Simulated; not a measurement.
# AlNi2: one candidate structure

Where does AlNi2 go from the start given, CrCl2 type (Pnnm, No. 58)?

Method: DFT PBE, scalar-relativistic, plane waves, PAW.

## (1) The system as given

Symmetry: Pnnm, No. 58, orthorhombic system. Conventional cell: a = 4.754 Å, b = 5.271 Å, c = 2.776 Å, α = 90.00°, β = 90.00°, γ = 90.00°. Al (site symmetry 2/m) has 4 Ni at 1.89 Å as nearest neighbours. Ni (site symmetry m) is surrounded by 2 Al at 1.89 Å.

Coordinates:

```
Al Ni
1.0
     4.75393    0.00000    0.00000
     0.00000    5.27118    0.00000
     0.00000    0.00000    2.77564
Al Ni
2 4
Direct
  0.00000 0.00000 0.00000
  0.50000 0.50000 0.50000
  0.27800 0.36200 0.00000
  0.72200 0.63800 0.00000
  0.77800 0.13800 0.50000
  0.22200 0.86200 0.50000
```

## (2) A first look at the start

input.yaml reads:

```yaml
crystal:
  lattice:
    - [4.7539273125, 0.0, 0.0]
    - [0.0, 5.2711775223, 0.0]
    - [0.0, 0.0, 2.7756442025]
  atoms:
    - { symbol: Al, position: [0.0, 0.0, 0.0] }
    - { symbol: Al, position: [0.5, 0.5, 0.5] }
    - { symbol: Ni, position: [0.278, 0.362, 0.0], spin: 2.0 }
    - { symbol: Ni, position: [0.722, 0.638, 0.0], spin: 2.0 }
    - { symbol: Ni, position: [0.778, 0.138, 0.5], spin: 2.0 }
    - { symbol: Ni, position: [0.222, 0.862, 0.5], spin: 2.0 }
basis:
  ecutwfc: 420
kpoints:
  mp_grid: { grid: [4, 4, 6] }
hamiltonian:
  xc: pbe
scf:
  occupations: { method: gaussian, width: 0.1 }
  lower_state_search: "off"
output:
  forces: true
  stress: true
  eigenvalues: true
  populations: true
magnetization:
  spin_polarized: true
```

Command:

```console
dft run input.yaml --threads 1 --pin off --max-ram 2560MiB --backend cpu --events-out ev --progress --plain --runs-dir out
```

What it wrote, cut to the lines that bear on the results:

```text
Warning: RAYON_NUM_THREADS=1 ignored (pool sized by the plan → 1); use --threads N
[...]
Pseudopotentials: kind: paw
Pseudopotential: Al, paw, valence charge 3, recommended cutoff 420 eV (normal), Al.paw
Pseudopotential: Ni, paw, valence charge 18, recommended cutoff 420 eV (normal), Ni.paw
Functional definition: PBE
[...]
Crystal: 6 atoms, lattice volume = 69.554 Å³
Basis set: ecut = 420 eV, 1339 PW (Γ), exchange–correlation on 64×72×40 points (8 copies of the dense FFT grid, shifted against one another)
Bands: 52, of which v1, the nominal top of the filled ones, is band 39 counted from 1 (38 counted from 0)
Symmetry: 8 space group operations
Space group: Pnnm (ITA 58), of the structure as read, at distance tolerance 4.1e-5 Å
Magnetic group: BNS 58.393 (UNI 491), of the structure as read, at distance tolerance 4.1e-5 Å
k-points: 36 of 96
[...]
Starting moments: Σ|m| = 8 μB on 4 of 6 sites
[...]
SCF iter   1: F=—  HF=-24423.836164 eV  |F-HF|=—  |Δ(HF+E_count)|=         —  Δρ=2.46e-1 (↑1.22e-1 ↓2.46e-1)  dr2=1.13e1  dr2_m=2.08e1  M=0.957 μB ∫|m|=1.757 μB  β_m=0.30  ethr=3.10e-3  ⟨swp⟩=7.4  Hψ=15695  notcnv=0  defer=50
[...]
spin=Collinear: Kerker preconditioning applied to the charge; magnetization (m = ρ↑ − ρ↓) channel mixes plain (no charge-response kernel on spin).
[...]
spin-set hold released at iteration 2 (the charge has settled, or the pull on large starting moments outlasts its swing): the magnetisation degrees of freedom join the quasi-Newton model from the next iteration; the mixer history was flushed
[...]
WARN: the starting moments were not kept: the SCF closed with an absolute magnetisation of 5.6e-6 μB, where they sum to 8 μB in size (4 sites). That is at most 0.1 of that sum. Measured as dr2_m measures the in/out step, that magnetisation stands 4.9e-12 eV from none, at or under the [...]
SCF converged after 13 iterations
Magnetization: -0.0000 μB (39.0000 up, 39.0000 down)
Absolute magnetization: 0.0000 μB (∫|ρ↑−ρ↓|, with the PAW one-centre terms)
Spin contamination: 0.0000 ħ² per cell (⟨S²⟩ above its minimum at these occupations)
Per-site moments (μB) at R_I (Å): [(-1.6633688100013217e-7, 0.7792870090740486), (-1.663368811269326e-7, 0.7792870090740485), (4.721707053436501e-7, 0.7792870090740485), (4.721707056194096e-7, 0.7792870090740485), (4.7217070524620213e-7, 0.7792870090740486), (4.7217070555212756e-7, [...]
Free energy (F): -24423.871676 eV
[...]
E sigma→0 (E₀):  -24423.864562 eV
Entropy (-TS):   -0.014229 eV (-2.371 meV/atom)
Fermi energy:    14.558585 eV
[...]
--- Forces (eV/Å), atoms counted from 1 ---
  atom   1  Al    -0.00000000     0.00000000     0.00000000
  atom   2  Al     0.00000000     0.00000000     0.00000000
  atom   3  Ni    -6.99388894    -4.22759845    -0.00000000
  atom   4  Ni     6.99388894     4.22759845     0.00000000
  atom   5  Ni    -6.99388894     4.22759845    -0.00000000
  atom   6  Ni     6.99388894    -4.22759845     0.00000000
[...]
--- Stress (GPa, compression-positive) ---
       64.391658       0.000000       0.000000
        0.000000      32.116315       0.000000
        0.000000       0.000000     113.012971
  P = ⅓ Tr σ = 69.8403 GPa (698.403 kbar)
--- Band table (eV; the first three rows and the last of 72) ---
[...]
--- Löwdin populations: 6 sites ---
  site symbol       q [e]    m [muB]
     0     Al      3.4038    -0.0000
     1     Al      3.4038    -0.0000
     2     Ni     17.6098     0.0000
     3     Ni     17.6098     0.0000
     4     Ni     17.6098     0.0000
     5     Ni     17.6098     0.0000
  spilling = 0.009657 (of n_electrons = 78.000000)
```

It took 47 s on 1 thread of an x86-64 CPU, shared host; peak memory 0.48 GiB.

Per atom:

```
atom  Löwdin electrons
 Al1              3.40
 Al2              3.40
 Ni3             17.61
 Ni4             17.61
 Ni5             17.61
 Ni6             17.61
```

The Löwdin counts miss 0.75 of the 78 electrons, which the atomic orbitals do not span, so they are no charges.

Read-out: pressure 69.8 GPa, largest force 8.17 eV/Å, gap on this mesh none (metal). With stress or forces this large, a rough relaxation on a coarse mesh goes ahead of the careful one.

## (3) Coarse relaxation

input.yaml reads:

```yaml
crystal:
  lattice:
    - [4.7539273125, 0.0, 0.0]
    - [0.0, 5.2711775223, 0.0]
    - [0.0, 0.0, 2.7756442025]
  atoms:
    - { symbol: Al, position: [0.0, 0.0, 0.0] }
    - { symbol: Al, position: [0.5, 0.5, 0.5] }
    - { symbol: Ni, position: [0.278, 0.362, 0.0] }
    - { symbol: Ni, position: [0.722, 0.638, 0.0] }
    - { symbol: Ni, position: [0.778, 0.138, 0.5] }
    - { symbol: Ni, position: [0.222, 0.862, 0.5] }
basis:
  ecutwfc: 420
kpoints:
  mp_grid: { grid: [4, 4, 6] }
hamiltonian:
  xc: pbe
scf:
  occupations: { method: gaussian, width: 0.1 }
  lower_state_search: "off"
output:
  forces: true
  stress: true
  eigenvalues: true
relax:
  adjacent_minimum: "off"
  f_tol: 0.04
  max_steps: 70
  cell: { stress_tol: 0.4 }
```

Command:

```console
dft run input.yaml --threads 1 --pin off --max-ram 2560MiB --backend cpu --events-out ev --progress --plain --runs-dir out
```

What it wrote:

```text
Warning: RAYON_NUM_THREADS=1 ignored (pool sized by the plan → 1); use --threads N
Engine: dft, x86_64-unknown-linux-gnu
[... 4 set-up lines as earlier in the session ...]
  parameter kappa = 0.804
  parameter beta = 0.06672455060314922
  exchange = pbe_x(kappa = kappa, mu = beta*pi^2/3)
  correlation = pbe_c(beta = beta)
Crystal: 6 atoms, lattice volume = 69.554 Å³
Basis set: ecut = 420 eV, 1339 PW (Γ), exchange–correlation on 64×72×40 points (8 copies of the dense FFT grid, shifted against one another)
Bands: 47, of which v1, the nominal top of the filled ones, is band 39 counted from 1 (38 counted from 0)
[... 2 set-up lines as earlier in the session ...]
k-points: 36 of 96
Non-local potential: Al, projectors of the file, l = 0: 2, l = 1: 2, l = 2: 1
Non-local potential: Ni, projectors of the file, l = 0: 3, l = 1: 2, l = 2: 3, l = 3: 1
PAW form: soft (Blöchl's): semilocal exchange-correlation on the pseudo side does not see the compensation charge
PAW one-centre angular grid: Al, 110 points (default); XC on 64 Gauss nodes
PAW one-centre angular grid: Ni, 590 points (default); XC on 64 Gauss nodes
Initial density: superposition of atomic densities (neutral atoms: chi_scale 0, normalization atom), corrected by the library's trained network
Initial wavefunctions: pseudopotential atomic-orbital guess
Functional: x = pbe(κ = 0.804, μ = 0.2195149727645171), c = pbe(β = 0.06672455060314922)
SCF iter   1: F=—  HF=-24423.874793 eV  |F-HF|=—  |Δ(HF+E_count)|=         —  Δρ=7.96e-3  dr2=2.41e-2  ethr=1.77e-3  ⟨swp⟩=6.1  Hψ=6529  notcnv=0  defer=12
preconditioner: auto → Kerker (q_TF=auto, 2.781 Å⁻¹)  [metal: Δε(μ)=0.103 eV  Ē_g=7.326 eV  σ=0.100 eV  W_gap=0.45  n_scr=26 (ndim 8)  ℏωp=30.2 eV  f_vac=0.000  D(μ)=2.83/eV (n_scr^D=22)]
SCF iter   2: F=—  HF=-24423.872495 eV  |F-HF|=—  |Δ(HF+E_count)|=   2.30e-3  Δρ=2.45e-3  dr2=2.66e-3  ethr=3.09e-5  ⟨swp⟩=2.4  Hψ=3304  notcnv=0  defer=26
SCF iter   3: F=—  HF=-24423.872108 eV  |F-HF|=—  |Δ(HF+E_count)|=   3.87e-4  Δρ=1.36e-3  dr2=8.55e-4  ethr=3.41e-6  ⟨swp⟩=1.4  Hψ=1957  notcnv=0  defer=26
SCF iter   4: F=—  HF=-24423.871983 eV  |F-HF|=—  |Δ(HF+E_count)|=   1.25e-4  Δρ=2.33e-4  dr2=4.49e-5  ethr=1.10e-6  ⟨swp⟩=2.3  Hψ=2286  notcnv=0  defer=26
SCF iter   5: F=—  HF=-24423.871678 eV  |F-HF|=—  |Δ(HF+E_count)|=   3.05e-4  Δρ=1.20e-4  dr2=9.49e-6  ethr=5.76e-8  ⟨swp⟩=2.2  Hψ=2411  notcnv=0  defer=26
SCF iter   6: F=—  HF=-24423.871676 eV  |F-HF|=—  |Δ(HF+E_count)|=   1.29e-6  Δρ=1.92e-5  dr2=3.34e-7  ethr=1.22e-8  ⟨swp⟩=2.0  Hψ=2163  notcnv=0  defer=26
SCF iter   7: F=-24423.871676 eV  HF=-24423.871676 eV  |F-HF|=2.93e-8  |Δ(HF+E_count)|=   7.25e-9  Δρ=8.00e-6  dr2=6.10e-8  ethr=1.28e-10  ⟨swp⟩=8.9  Hψ=7532  notcnv=0
SCF 1 converged in 7 iterations: F = -24423.871676 eV  dr2 = 6.10e-8
relax step   1: F+E_penalty+E_count = -24423.87167623 eV  Δ(F+E_penalty+E_count) = +0.000e0 eV  max|allowed force component| = 6.994e0 eV/Å  Δτ_max = 0.0000 Å  P = +69.840 GPa  Ω = 69.554 Å³  (7 SCF iters, dr2 threshold 1.00e-7 eV, accepted)
[... from here on, the SCF cycles and remarks between the steps are left out ...]
relax step   2: F+E_penalty+E_count = -24428.32157822 eV  Δ(F+E_penalty+E_count) = -4.450e0 eV  max|allowed force component| = 3.919e0 eV/Å  Δτ_max = 0.0856 Å  P = +34.971 GPa  Ω = 75.674 Å³  energy of the carried Pulay correction = -3.032e-3 eV  (8 SCF iters, dr2 threshold 6.00e-7 eV, accepted)
relax step   3: F+E_penalty+E_count = -24431.24701771 eV  Δ(F+E_penalty+E_count) = -2.925e0 eV  max|allowed force component| = 1.867e0 eV/Å  Δτ_max = 0.1977 Å  P = +10.092 GPa  Ω = 81.208 Å³  energy of the carried Pulay correction = -5.563e-3 eV  (9 SCF iters, dr2 threshold 6.00e-7 eV, accepted)
relax step   4: F+E_penalty+E_count = -24432.35024968 eV  Δ(F+E_penalty+E_count) = -1.103e0 eV  max|allowed force component| = 9.325e-2 eV/Å  Δτ_max = 0.1951 Å  P = +1.470 GPa  Ω = 83.219 Å³  energy of the carried Pulay correction = -6.438e-3 eV  (9 SCF iters, dr2 threshold 6.00e-7 eV, accepted)
relax step   5: F+E_penalty+E_count = -24432.68082262 eV  Δ(F+E_penalty+E_count) = -3.306e-1 eV  max|allowed force component| = 4.062e-1 eV/Å  Δτ_max = 0.0511 Å  P = -2.451 GPa  Ω = 84.001 Å³  energy of the carried Pulay correction = -6.772e-3 eV  (7 SCF iters, dr2 threshold 6.00e-7 eV, accepted)
relax step   6: F+E_penalty+E_count = -24432.92228370 eV  Δ(F+E_penalty+E_count) = -2.415e-1 eV  max|allowed force component| = 4.440e-1 eV/Å  Δτ_max = 0.0229 Å  P = -4.911 GPa  Ω = 83.444 Å³  energy of the carried Pulay correction = -6.534e-3 eV  (6 SCF iters, dr2 threshold 6.00e-7 eV, accepted)
relax step   7: F+E_penalty+E_count = -24433.19331353 eV  Δ(F+E_penalty+E_count) = -2.710e-1 eV  max|allowed force component| = 1.857e-1 eV/Å  Δτ_max = 0.1067 Å  P = +2.346 GPa  Ω = 77.080 Å³  energy of the carried Pulay correction = -3.693e-3 eV  (8 SCF iters, dr2 threshold 6.00e-7 eV, accepted)
relax step   8: F+E_penalty+E_count = -24433.48165373 eV  Δ(F+E_penalty+E_count) = -2.883e-1 eV  max|allowed force component| = 3.560e-1 eV/Å  Δτ_max = 0.0946 Å  P = +2.411 GPa  Ω = 75.269 Å³  energy of the carried Pulay correction = -2.839e-3 eV  (7 SCF iters, dr2 threshold 6.00e-7 eV, accepted)
relax step   9: F+E_penalty+E_count = -24433.86667386 eV  Δ(F+E_penalty+E_count) = -3.850e-1 eV  max|allowed force component| = 5.660e-1 eV/Å  Δτ_max = 0.0909 Å  P = +2.060 GPa  Ω = 73.244 Å³  energy of the carried Pulay correction = -1.859e-3 eV  (7 SCF iters, dr2 threshold 6.00e-7 eV, accepted)
relax step  10: F+E_penalty+E_count = -24434.19536025 eV  Δ(F+E_penalty+E_count) = -3.287e-1 eV  max|allowed force component| = 6.593e-1 eV/Å  Δτ_max = 0.1021 Å  P = +3.191 GPa  Ω = 70.806 Å³  energy of the carried Pulay correction = -6.415e-4 eV  (7 SCF iters, dr2 threshold 6.00e-7 eV, accepted)
relax step  11: F+E_penalty+E_count = -24434.36293413 eV  Δ(F+E_penalty+E_count) = -1.676e-1 eV  max|allowed force component| = 7.888e-1 eV/Å  Δτ_max = 0.1942 Å  P = -4.196 GPa  Ω = 71.383 Å³  energy of the carried Pulay correction = -9.336e-4 eV  (9 SCF iters, dr2 threshold 6.00e-7 eV, accepted)
relax step  12: F+E_penalty+E_count = -24434.52182196 eV  Δ(F+E_penalty+E_count) = -1.589e-1 eV  max|allowed force component| = 2.314e-2 eV/Å  Δτ_max = 0.0824 Å  P = +3.022 GPa  Ω = 70.819 Å³  energy of the carried Pulay correction = -6.480e-4 eV  (7 SCF iters, dr2 threshold 6.00e-7 eV, accepted)
relax step  13: F+E_penalty+E_count = -24434.53469588 eV  Δ(F+E_penalty+E_count) = -1.287e-2 eV  max|allowed force component| = 8.233e-2 eV/Å  Δτ_max = 0.0076 Å  P = -1.103 GPa  Ω = 71.700 Å³  energy of the carried Pulay correction = -1.093e-3 eV  (6 SCF iters, dr2 threshold 6.00e-7 eV, accepted)
relax step  14: F+E_penalty+E_count = -24434.53696396 eV  Δ(F+E_penalty+E_count) = -2.268e-3 eV  max|allowed force component| = 1.197e-2 eV/Å  Δτ_max = 0.0053 Å  P = +0.252 GPa  Ω = 71.312 Å³  energy of the carried Pulay correction = -8.979e-4 eV  (6 SCF iters, dr2 threshold 6.00e-7 eV, accepted)
relax step  15: F+E_penalty+E_count = -24434.53729065 eV  Δ(F+E_penalty+E_count) = -3.267e-4 eV  max|allowed force component| = 2.220e-3 eV/Å  Δτ_max = 0.0038 Å  P = +0.028 GPa  Ω = 71.395 Å³  energy of the carried Pulay correction = -9.395e-4 eV  (6 SCF iters, dr2 threshold 6.00e-7 eV, accepted)
relax step  16: F+E_penalty+E_count = -24435.14353476 eV  Δ(F+E_penalty+E_count) = -6.062e-1 eV  max|allowed force component| = 7.785e-3 eV/Å  Δτ_max = 0.0000 Å  P = +9.485 GPa  Ω = 71.395 Å³  stress off target by 2.55e1 GPa  SCF on the basis re-selected at this cell (its energy is not comparable with the rows above)  (8 SCF iters)
relax step  17: F+E_penalty+E_count = -24435.47066843 eV  Δ(F+E_penalty+E_count) = -3.271e-1 eV  max|allowed force component| = 7.452e-2 eV/Å  Δτ_max = 0.0024 Å  P = +6.305 GPa  Ω = 71.730 Å³  energy of the carried Pulay correction = -1.784e-4 eV  (6 SCF iters, dr2 threshold 6.00e-7 eV, accepted)
relax step  18: F+E_penalty+E_count = -24435.61576953 eV  Δ(F+E_penalty+E_count) = -1.451e-1 eV  max|allowed force component| = 3.754e-2 eV/Å  Δτ_max = 0.0069 Å  P = +2.477 GPa  Ω = 72.701 Å³  energy of the carried Pulay correction = -6.673e-4 eV  (6 SCF iters, dr2 threshold 6.00e-7 eV, accepted)
relax step  19: F+E_penalty+E_count = -24435.63562641 eV  Δ(F+E_penalty+E_count) = -1.986e-2 eV  max|allowed force component| = 8.219e-2 eV/Å  Δτ_max = 0.0186 Å  P = +0.514 GPa  Ω = 73.733 Å³  energy of the carried Pulay correction = -1.294e-3 eV  (6 SCF iters, dr2 threshold 6.00e-7 eV, accepted)
relax step  20: F+E_penalty+E_count = -24435.63809863 eV  Δ(F+E_penalty+E_count) = -2.472e-3 eV  max|allowed force component| = 1.287e-2 eV/Å  Δτ_max = 0.0086 Å  P = -0.225 GPa  Ω = 74.008 Å³  energy of the carried Pulay correction = -1.459e-3 eV  (6 SCF iters, dr2 threshold 6.00e-7 eV, accepted)
relax step  21: F+E_penalty+E_count = -24435.64530878 eV  Δ(F+E_penalty+E_count) = -7.210e-3 eV  max|allowed force component| = 1.671e-2 eV/Å  Δτ_max = 0.0000 Å  P = -0.044 GPa  Ω = 74.008 Å³  stress off target by 3.89e-1 GPa  SCF on the basis re-selected at this cell (its energy is not comparable with the rows above)  (6 SCF iters)
basis re-selected at this cell: Δ(F+E_penalty+E_count) = -7.210e-3 eV, ΔP = +0.181 GPa vs the last step (what re-selecting the basis moved, of the pressure what is left beyond the Pulay correction that the steps carried, after the strain that the cell walked since its last selection, with what the two solves' SCF thresholds leave and, on support functions, any second-order correction that the steps lacked; it is no measure of the basis error at this ecutwfc). The dense FFT grid was sized anew with the basis: this SCF ran on 45×30×18 points, the steps before it on 45×30×20, so part of this shift can come from that change (see relax.cell in the input reference). This SCF's stress stands 3.89e-1 GPa from its target on what of the cell is left free (relax.cell.stress_tol is 4.00e-1 GPa) and its largest allowed force component is 1.67e-2 eV/Å (relax.f_tol is 4.00e-2 eV/Å): within both
SCF converged after 6 iterations
Free energy (F): -24435.645309 eV
Harris-Foulkes:  -24435.645309 eV  (|F-HF|=7.28e-10)
Internal energy: -24435.623648 eV  (E = F + TS)
E sigma→0 (E₀):  -24435.634478 eV
Entropy (-TS):   -0.021661 eV (-3.610 meV/atom)
Fermi energy:    13.886572 eV
--- Per-component energies (eV) ---
  E_band       = -1372.132038
  E_kinetic    = 1186.226124
  E_local      = -17260.841603  (includes V_loc(G=0)·N_el)
  E_nonlocal   = 2572.827110
  E_hartree    = 7378.638662
  E_xc         = -420.068342
  E_vxc        = -497.019464  (∫ρ·V_xc dr)
  E_paw        = -7465.590659  (= ΣΔE_a)
  E_vpaw       = -2130.601700  (= ΣTr[D̂ρ^β])
  E_aug_tail   = 0.001972  (compensation charges beyond the density's cutoff)
  E_ewald      = -10426.816914
  E_smearing   = -0.021661  (= −TS)
  E_closure    = 0.000000  (closes the sum)
  Σ components = -24435.645309   (vs F -24435.645309, Δ=0.00e0)
--- Forces (eV/Å), atoms counted from 1 ---
  atom   1  Al    -0.00000000     0.00000000     0.00000000
  atom   2  Al     0.00000000     0.00000000     0.00000000
  atom   3  Ni     0.01671226     0.00119515     0.00000000
  atom   4  Ni    -0.01671226    -0.00119515    -0.00000000
  atom   5  Ni     0.01671226    -0.00119515     0.00000000
  atom   6  Ni    -0.01671226     0.00119515    -0.00000000
  max |Σ_I F_I| component: 0.00e0 eV/Å
--- Stress (GPa, compression-positive) ---
        0.389263       0.000000      -0.000000
        0.000000      -0.208390      -0.000000
       -0.000000      -0.000000      -0.312287
  P = ⅓ Tr σ = -0.0438 GPa (-0.438 kbar)
--- Band table (eV; the first three rows and the last of 36) ---
  k-point 0: bands = ["-89.0432", "-89.0404", "-89.0291", "-89.0263", "-49.5034", "-49.5003", "-49.4679", "-49.4672", "-49.4342", "-49.4340", "-49.4093", "-49.4068", "-49.4040", "-49.4009", "-49.3783", "-49.3757", "3.9131", "6.7054", "7.3239", "10.2256", "10.2464", "10.3711", "11.0892", "11.4068", "11.6732", "11.8812", "12.1002", "12.2010", "12.2828", "12.3118", "12.3398", "12.3706", "12.4391", "12.5816", "12.8008", "12.9250", "12.9710", "13.0592", "13.6223", "13.6754", "16.1193", "16.4924", "16.8377", "17.5739", "18.4235", "19.4873", "21.5116"]
[... 3 lines left out ...]
--- Relaxed structure (19 steps of the walk, 19 accepted, 2 SCFs on fresh bases) ---
  F+E_penalty+E_count = -24435.64530878 eV   max|allowed force component| = 1.671e-2 eV/Å   (the final SCF, on the basis selected at the relaxed cell)
  cell:  # Å, volume = 74.0084 Å³
    - [6.719794883556135, -6.312715319093796e-33, -2.08719939911083e-33]
    - [1.3853411188604383e-33, 4.174080979804954, 8.320399801863616e-32]
    - [-1.4948801159969142e-33, 4.3812733255183494e-32, 2.6385426650914807]
  atoms:
    - { symbol: Al, position: [-1.2163441311744794e-19, 8.090276844345145e-19, 3.3789912933773287e-35] }
    - { symbol: Al, position: [0.5, 0.4999999999999999, 0.5] }
    - { symbol: Ni, position: [0.19497432593910474, 0.49993104284614814, -2.7553533558838522e-33] }
    - { symbol: Ni, position: [0.8050256740608954, 0.5000689571538517, 2.512861039535604e-33] }
    - { symbol: Ni, position: [0.6949743259391046, 6.895715385174738e-5, 0.5] }
    - { symbol: Ni, position: [0.3050256740608952, 0.9999310428461482, 0.5] }
```

Wall time 6.4 min (1 thread of an x86-64 CPU, shared host); peak memory 0.42 GiB.

Step by step:

| step | energy from step 1 (eV/cell) | largest force component (eV/Å) | pressure (GPa) | volume (Å³) |
| --- | --- | --- | --- | --- |
| 1 | 0.0000 | 6.9939 | 69.84 | 69.55 |
| 2 | -4.4499 | 3.9192 | 34.97 | 75.67 |
| 3 | -7.3753 | 1.8673 | 10.09 | 81.21 |
| 4 | -8.4786 | 0.0932 | 1.47 | 83.22 |
| 5 | -8.8091 | 0.4062 | -2.45 | 84.00 |
| 6 | -9.0506 | 0.4440 | -4.91 | 83.44 |
| 7 | -9.3216 | 0.1857 | 2.35 | 77.08 |
| 8 | -9.6100 | 0.3560 | 2.41 | 75.27 |
| 9 | -9.9950 | 0.5660 | 2.06 | 73.24 |
| 10 | -10.3237 | 0.6593 | 3.19 | 70.81 |
| 11 | -10.4913 | 0.7888 | -4.20 | 71.38 |
| 12 | -10.6501 | 0.0231 | 3.02 | 70.82 |
| 13 | -10.6630 | 0.0823 | -1.10 | 71.70 |
| 14 | -10.6653 | 0.0120 | 0.25 | 71.31 |
| 15 | -10.6656 | 0.0022 | 0.03 | 71.39 |
| 16 | -11.2719 | 0.0078 | 9.48 | 71.39 |
| 17 | -11.5990 | 0.0745 | 6.30 | 71.73 |
| 18 | -11.7441 | 0.0375 | 2.48 | 72.70 |
| 19 | -11.7640 | 0.0822 | 0.51 | 73.73 |
| 20 | -11.7664 | 0.0129 | -0.22 | 74.01 |
| 21 | -11.7736 | 0.0167 | -0.04 | 74.01 |

Step 1 is the start. Steps 16, 21 each repeat the geometry before them on a plane-wave basis chosen anew, so the energy can jump there without any move.

|  | before | after | change |
| --- | --- | --- | --- |
| a (Å) | 4.754 | 6.720 | +41.4 % |
| b (Å) | 5.271 | 4.174 | -20.8 % |
| c (Å) | 2.776 | 2.639 | -4.9 % |
| volume (Å³/atom) | 11.59 | 12.33 | +6.4 % |
| shortest distance (Å) | 1.889 | 2.438 | +29.0 % |
| space group (0.01 Å) | Pnnm | Immm | changed |

[end of part 1 of 2]
